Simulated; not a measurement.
Debugging a single point in a Gaussian basis of C3H8OSi, SMILES C=C(C)[SiH2]O (Python API).

Notebook, run cell by cell (the value of a cell's last expression is shown):

```python
from pathlib import Path
import warnings

import dft as az
```

```python
warnings.simplefilter("ignore", az.DeckWarning)
```

```python
mol = (
    az.Crystal.molecule()
    .atom("C", [-1.2668, 0.7732, 0.5309])
    .atom("C", [-0.4267, -0.0195, -0.0452])
    .atom("C", [-0.7556, -0.756, -1.3329])
    .atom("Si", [1.3331, -0.3311, 0.6945])
    .atom("O", [1.8912, 1.0508, 1.3116])
    .atom("H", [-2.291, 1.0046, 0.0702])
    .atom("H", [-1.0845, 1.3528, 1.4494])
    .atom("H", [-0.6385, -1.8242, -1.1708])
    .atom("H", [-1.7227, -0.5098, -1.6515])
    .atom("H", [-0.0107, -0.4838, -2.0845])
    .atom("H", [2.1639, -0.8267, -0.3381])
    .atom("H", [1.1686, -1.3481, 1.7867])
    .atom("H", [1.6601, 1.883, 0.7945])
)

base = mol.calculation()
base = base.basis(gaussian="def2-SVPD")
base = base.functional("r2scan0")
base = base.kpoints(2, 2, 2)
base = base.orbitals()
out = base.run(threads=1, runs_dir="out")
r = out.report

r["published_state_doubts"]
```

    Traceback (most recent call last):
      File "<cell 3>", line 23, in <module>
        out = base.run(threads=1, runs_dir="out")
      ...
    dft.RefusalError: invalid value for `basis.gaussian`: such a run doesn't read kpoints; remove what it names

Why does it end like this?

The fault: a molecule in a Gaussian basis takes no k-points. The correction:

```diff
--- before
+++ after
@@
 base = base.functional("r2scan0")
-base = base.kpoints(2, 2, 2)
 base = base.orbitals()
```

The cells in order, each with its output:

(earlier cells as before)

**Cell 3**
```python
mol = (
    az.Crystal.molecule()
    .atom("C", [-1.2668, 0.7732, 0.5309])
    .atom("C", [-0.4267, -0.0195, -0.0452])
    .atom("C", [-0.7556, -0.756, -1.3329])
    .atom("Si", [1.3331, -0.3311, 0.6945])
    .atom("O", [1.8912, 1.0508, 1.3116])
    .atom("H", [-2.291, 1.0046, 0.0702])
    .atom("H", [-1.0845, 1.3528, 1.4494])
    .atom("H", [-0.6385, -1.8242, -1.1708])
    .atom("H", [-1.7227, -0.5098, -1.6515])
    .atom("H", [-0.0107, -0.4838, -2.0845])
    .atom("H", [2.1639, -0.8267, -0.3381])
    .atom("H", [1.1686, -1.3481, 1.7867])
    .atom("H", [1.6601, 1.883, 0.7945])
)

base = mol.calculation()
base = base.basis(gaussian="def2-SVPD")
base = base.functional("r2scan0")
base = base.orbitals()
out = base.run(threads=1, runs_dir="out")
r = out.report

r["published_state_doubts"]
```
Output:
```text
[]
```

**Cell 4**
```python
r["n_occupied"], r["n_virtual"]
```
Output:
```text
([24, 24], [147, 147])
```

**Cell 5**
```python
{key: value for key, value in r.items() if isinstance(value, (int, float)) and "ev" in key}
```
Output:
```text
{'free_energy_ev': -13155.710434545292, 'reference_energy_ev': -13155.710434545292}
```

**Cell 6**
```python
print(f"E = {r['free_energy_ev']:.6f} eV = {r['free_energy_ev'] / 27.211386246:.7f} Ha")
print("converged:", r["converged"], " doubts:", r["published_state_doubts"] or "none")
```
Output:
```text
E = -13155.710435 eV = -483.4634412 Ha
converged: True  doubts: none
```

**Cell 7**
```python
lines = Path(r["orbitals_path"]).read_text().splitlines()
field_of = lambda key: [line.split("=")[1].strip() for line in lines if line.startswith(key)]
orbitals = [(27.211386 * float(e), s, float(n)) for e, s, n in zip(field_of("Ene="), field_of("Spin="), field_of("Occup="))]
homo = max(e for e, _, n in orbitals if n > 0.5)
lumo = min(e for e, _, n in orbitals if n < 0.5)
for e, spin, n in sorted(orbitals):
    if homo - 6 < e < lumo + 5:
        print(f"{spin:6s} {e:10.3f} eV  occupation {n:.0f}")
```
Output:
```text
Alpha     -12.547 eV  occupation 2
Alpha     -12.169 eV  occupation 2
Alpha     -12.060 eV  occupation 2
Alpha     -11.175 eV  occupation 2
Alpha     -11.015 eV  occupation 2
Alpha     -10.511 eV  occupation 2
Alpha      -9.179 eV  occupation 2
Alpha      -8.241 eV  occupation 2
Alpha      -7.837 eV  occupation 2
Alpha      -0.058 eV  occupation 0
Alpha       0.678 eV  occupation 0
Alpha       1.201 eV  occupation 0
Alpha       1.848 eV  occupation 0
Alpha       2.161 eV  occupation 0
Alpha       2.184 eV  occupation 0
Alpha       2.541 eV  occupation 0
Alpha       3.091 eV  occupation 0
Alpha       3.251 eV  occupation 0
Alpha       3.566 eV  occupation 0
Alpha       3.750 eV  occupation 0
Alpha       4.217 eV  occupation 0
Alpha       4.343 eV  occupation 0
Alpha       4.614 eV  occupation 0
Alpha       4.809 eV  occupation 0
Alpha       4.892 eV  occupation 0
```

What to keep in mind:
- Total energies depend on the basis set; only differences at equal settings carry meaning.
- The geometry is a force-field or estimated start, not a minimum of this method, and the basis set is short of its limit.
- Alpha marks a spatial orbital of a restricted run, filled by both spins.
- Levels such as HOMO and LUMO are orbital energies: with these approximate functionals they aren't the ionisation energy and electron affinity, and their gap isn't the fundamental gap.
- Finished in 6.2 s on 1 thread of Intel(R) Xeon(R) 6975P-C (Granite Rapids), on a shared host, peak memory 0.46 GiB.

(Lines on the test bed's own set-up are left out of the output.)
